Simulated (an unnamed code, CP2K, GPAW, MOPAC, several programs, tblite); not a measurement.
# What each method gives for Al4Bi3Sb (ordering on zincblende)

Al4Bi3Sb as one 8-atom ordering (P-4m2) on the zincblende lattice, relaxed with r2SCAN in the unnamed code, was computed with several methods. Space group P-4m2 (No. 115), tetragonal; a = 4.470 Å, c = 12.611 Å in the conventional setting, 31.50 Å³ an atom. Sb is surrounded by 4 Al at 2.70 Å; Al is surrounded by 2 Sb at 2.70 Å and 2 Bi at 2.75 Å; Bi is surrounded by 4 Al at 2.75 Å; Al is surrounded by 4 Bi at 2.75 Å. The calculation is spin-unpolarised, and the structure need not be a phase that has been made.

Space group P-4m2 (No. 115). a = 4.470 Å, b = 4.470 Å, c = 12.611 Å, α = 90.00°, β = 90.00°, γ = 90.00°

| atom | site | symmetry | x | y | z |
| --- | --- | --- | --- | --- | --- |
| Sb | 1a | -4m2 | 0.0000 | 0.0000 | 0.0000 |
| Al | 2g | 2mm. | 0.0000 | 0.5000 | 0.8801 |
| Bi | 2f | 2mm. | 0.5000 | 0.5000 | 0.7534 |
| Al | 2g | 2mm. | 0.5000 | 0.0000 | 0.6268 |
| Bi | 1d | -4m2 | 0.0000 | 0.0000 | 0.5000 |

Gaps and times are for a single point on this cell; volume and bulk modulus come from each method's own relaxation or energy curve at fixed shape, which is too stiff where a cell has free coordinates or axes. Times are rough, from shared hosts (Arm Neoverse V1), and each method has its own mesh and cell size. A dagger marks a closed or tiny gap in a crystal that DFT finds insulating: a failure of the method or a wrong SCF state. A double dagger marks a value from a curve with shape and coordinates held. PM6 (MOPAC) and PM7 (MOPAC): levels, charges or heat of formation failed a check of plausibility, so no values are given. PM6 (MOPAC), PM7 (MOPAC), GFN1-xTB (tblite) treat a cluster of cells at its zone centre, which samples few k points: where these miss a band edge, the gap comes out too large for that reason alone. Gaps from k meshes are read at a limited set of points (mesh, symmetry points, PBE's band edges), so each method's own least gap may be somewhat smaller. xTB and the PM methods were fitted mostly to molecules, and can miss a solid's gap by electronvolts. Minimal bases can be far off for gaps. GLLB-SC's gap includes the derivative discontinuity. d marks a direct gap, i an indirect one (no mark: not told apart), a dash a value that wasn't computed or didn't pass its checks.

```csv
method,kind,gap (eV),own volume (Å³/atom),bulk modulus (GPa),atoms computed,processor time
GFN1-xTB (tblite),tight binding,0.00†,34.27‡,37‡,32,–
PM6 (MOPAC),semi-empirical,–,–,–,32,–
"light PBE (260 eV, its own mesh)",light plane-wave,0.03 d,–,–,8,4.7 s
PBE/SZV (CP2K),small basis,0.31 d,32.87‡,45‡,8,–
PBE,semilocal,0.09 d,32.48,40‡,8,24 s
PBE/DZVP (CP2K),small basis,0.20 d,32.52‡,41‡,8,–
PM7 (MOPAC),semi-empirical,–,–,–,32,–
r2SCAN,semilocal,0.54 d,31.50,47‡,8,56 s
GLLB-SC (GPAW),model potential,0.76,–,–,8,–
```

Against r2SCAN (0.54 eV) and with closed or daggered gaps left aside, the nearest gap at the points sampled is that of GLLB-SC (GPAW) (+0.21 eV) and the farthest that of light PBE (260 eV, its own mesh) (-0.52 eV). r2SCAN is only a yardstick of convenience: semilocal gaps usually lie below measured ones, which GLLB-SC and hybrids aim to mend.

Volumes against r2SCAN's: PBE +3.1 %.

Runs without a result: GFN2-xTB (tblite) (single point).

Spin-orbit coupling is left out; in compounds of Pb, Bi, Tl or Hg it can lower a gap by up to about 1 eV, split its edges or invert the bands.
